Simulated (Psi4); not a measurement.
# BSiH4OF (SMILES FBO[SiH3]), step by step, part 2 of 2

Psi4 1.11.

### Step 3. Vibrational wavenumbers at PBE0-D4/def2-TZVP (density fitting) (run 2)

bfh4osi.sdf reads:

```

     RDKit          3D

  8  7  0  0  0  0  0  0  0  0999 V2000
   -1.5989   -1.7002    1.4257 F   0  0  0  0  0  0  0  0  0  0  0  0
   -0.6864   -0.7868    1.1334 B   0  0  0  0  0  0  0  0  0  0  0  0
   -0.4879   -0.4765   -0.1572 O   0  0  0  0  0  0  0  0  0  0  0  0
    0.5211    0.5728   -0.9455 Si  0  0  0  0  0  4  0  0  0  0  0  0
   -0.0742   -0.2798    2.0300 H   0  0  0  0  0  0  0  0  0  0  0  0
   -0.3165    1.5309   -1.7031 H   0  0  0  0  0  0  0  0  0  0  0  0
    1.3710    1.2964    0.0338 H   0  0  0  0  0  0  0  0  0  0  0  0
    1.3654   -0.2148   -1.8731 H   0  0  0  0  0  0  0  0  0  0  0  0
  2  1  1  0
  3  2  1  0
  4  3  1  0
  5  2  1  0
  6  4  1  0
  7  4  1  0
  8  4  1  0
M  END
$$$$
```

run.py reads:

```python
import psi4
from rdkit import Chem

psi4.set_memory(1600000000)
psi4.set_num_threads(1)
psi4.core.set_output_file('output.dat', False)

rd = Chem.SDMolSupplier('bfh4osi.sdf', removeHs=False, sanitize=False)[0]
xyz = rd.GetConformer().GetPositions()
atoms = '\n'.join(f'{a.GetSymbol()} {x:.4f} {y:.4f} {z:.4f}' for a, (x, y, z) in zip(rd.GetAtoms(), xyz))
geom = psi4.geometry('0 1\n' + atoms + '')

psi4.set_options(dict(basis='def2-TZVP', t=900.0, rotational_symmetry_number=1))

E, wfn = psi4.frequency('PBE0-D4', return_wfn=True)
print('E =', round(E, 9))
print('wavenumbers / cm^-1:', wfn.frequencies().np.round(1))
for k, v in sorted(psi4.core.scalar_variables().items()):
    print(f'{k:45s} {v:18.10f}')
```

The run is started by

```bash
python run.py
```

output.dat, cut to the lines that bear on the results:

```text
[...]
  Running in c1 symmetry.
[...]
  Nuclear repulsion =  151.775836777858217
[...]
  Multiplicity = 1
[...]
  Nalpha       = 20
  Nbeta        = 20
[...]
    Number of basis functions: 154
[...]
   @DF-RKS iter   1:  -491.52800206850986   -5.55857e-01   4.85344e-03 DIIS/ADIIS
[...]
   @DF-RKS iter  11:  -491.71460915839344   -2.72848e-12   2.40464e-09 DIIS
[...]
  @DF-RKS Final Energy:  -491.71460915839344
   => Energetics <=
    Nuclear Repulsion Energy =            151.7662209604092425
    One-Electron Energy =                -981.6427328136402366
    Two-Electron Energy =                 372.4568959741806111
    DFT Exchange-Correlation Energy =     -34.2912281257080735
    Empirical Dispersion Energy =          -0.0037651536349521
    VV10 Nonlocal Energy =                  0.0000000000000000
    Total Energy =                       -491.7146091583934435
[...]
  -Total Gradient:
     Atom            X                  Y                   Z
    ------   -----------------  -----------------  -----------------
       1        0.000167381300    -0.000030495714     0.000016038328
       2       -0.000286394017     0.000325085995     0.000066644839
       3        0.000073806200    -0.000079622029    -0.000001707181
       4       -0.000362618084     0.000032428167    -0.000024690872
       5        0.000153666100    -0.000064751382     0.000008383163
       6        0.000010001817    -0.000026163710    -0.000034565443
       7        0.000220202327     0.000226228185     0.000321325303
       8        0.000205325824    -0.000201630499    -0.000341405267
[...]
  ==> Harmonic Vibrational Analysis <==
[...]
  Freq [cm^-1]                 77.7302             112.3531            146.3760
[...]
  IR activ [km/mol]             1.2815              0.1014              0.0946
[...]
  Freq [cm^-1]                 436.7878            717.1480            727.0604
[...]
  IR activ [km/mol]            16.2246             32.0711             45.6986
[...]
  Freq [cm^-1]                 846.9040            920.4300            951.6761
[...]
  IR activ [km/mol]            71.1208             28.7538             92.8168
[...]
  Freq [cm^-1]                 956.1526            969.8992           1105.5322
[...]
  IR activ [km/mol]            67.0437             329.3240             5.3090
[...]
  Freq [cm^-1]                1226.7502           1441.5652           2234.6623
[...]
  Freq [cm^-1]                2254.3095           2256.6142           2620.6800
[...]
```

The script printed:

```text
Warning: used thermodynamics relations inappropriate for low-frequency modes: ['77.7302' '112.3531' '146.3760' '436.7878']
E = -491.714610385
wavenumbers / cm^-1: [  77.7  112.4  146.4  436.8  717.1  727.1  846.9  920.4  951.7  956.2
  969.9 1105.5 1226.8 1441.6 2234.7 2254.3 2256.6 2620.7]
CURRENT ENERGY                                   -491.7146103854
CURRENT REFERENCE ENERGY                         -491.7146103854
DD SOLVATION ENERGY                                 0.0000000000
DFT FUNCTIONAL TOTAL ENERGY                      -491.7108452541
DFT TOTAL ENERGY                                 -491.7146103854
DFT VV10 ENERGY                                     0.0000000000
DFT XC ENERGY                                     -34.2916748508
DISPERSION CORRECTION ENERGY                       -0.0037651313
ENTHALPY                                         -491.6348989165
ENTHALPY CORRECTION                                 0.0797114689
FINDIF NUMBER                                      43.0000000000
GIBBS FREE ENERGY                                -491.7866801363
GIBBS FREE ENERGY CORRECTION                       -0.0720697509
GRID ELECTRONS ALPHA                               20.0000007799
GRID ELECTRONS BETA                                20.0000007799
GRID ELECTRONS TOTAL                               40.0000015597
NUCLEAR REPULSION ENERGY                          151.7758367779
ONE-ELECTRON ENERGY                              -981.6627672371
PBE0-D4(BJ,EEQ)ATM DISPERSION CORRECTION ENERGY      -0.0037651313
PCM POLARIZATION ENERGY                             0.0000000000
PE ENERGY                                           0.0000000000
SCF ITERATION ENERGY                             -491.7146103854
SCF ITERATIONS                                     11.0000000000
SCF TOTAL ENERGY                                 -491.7146103854
THERMAL ENERGY                                   -491.6377490460
THERMAL ENERGY CORRECTION                           0.0768613395
TWO-ELECTRON ENERGY                               372.4677600559
ZERO K ENTHALPY                                  -491.6690410391
ZPVE                                                0.0455693463
```

Wall time 7 min (1 thread of Intel Xeon 6975P-C (Granite Rapids), shared host); peak memory 1 GiB.

### Step 4. Results

The summary covers parts 1 to 2.

| quantity | value |
| --- | --- |
| run 1, PBE0-D4/def2-TZVP: total energy at the end | -491.71461 Eh |
| run 1, PBE0-D4/def2-TZVP: dipole moment | 1.85 D |
| run 1, PBE0-D4/def2-TZVP: HOMO energy | -9.44 eV |
| run 1, PBE0-D4/def2-TZVP: LUMO energy | 0.03 eV |
| run 1, PBE0-D4/def2-TZVP: HOMO–LUMO gap | 9.48 eV |
| run 1, PBE0-D4/def2-TZVP: dispersion energy | -9.89 kJ/mol |
| run 2, PBE0-D4/def2-TZVP: lowest harmonic wavenumber | 78 cm⁻¹ |
| run 2, PBE0-D4/def2-TZVP: highest harmonic wavenumber | 2621 cm⁻¹ |
| run 2, PBE0-D4/def2-TZVP: zero-point energy | 119.6 kJ/mol |
| run 2, PBE0-D4/def2-TZVP: ideal-gas entropy at 900 K (symmetry number 1 as used) | 105.8 cal/(mol K) |

The optimisation (run 1, PBE0-D4/def2-TZVP) took 2 steps and changed the energy by +0.000 eV. All 18 modes (run 2, PBE0-D4/def2-TZVP) are real, so the shape is a minimum at this level.
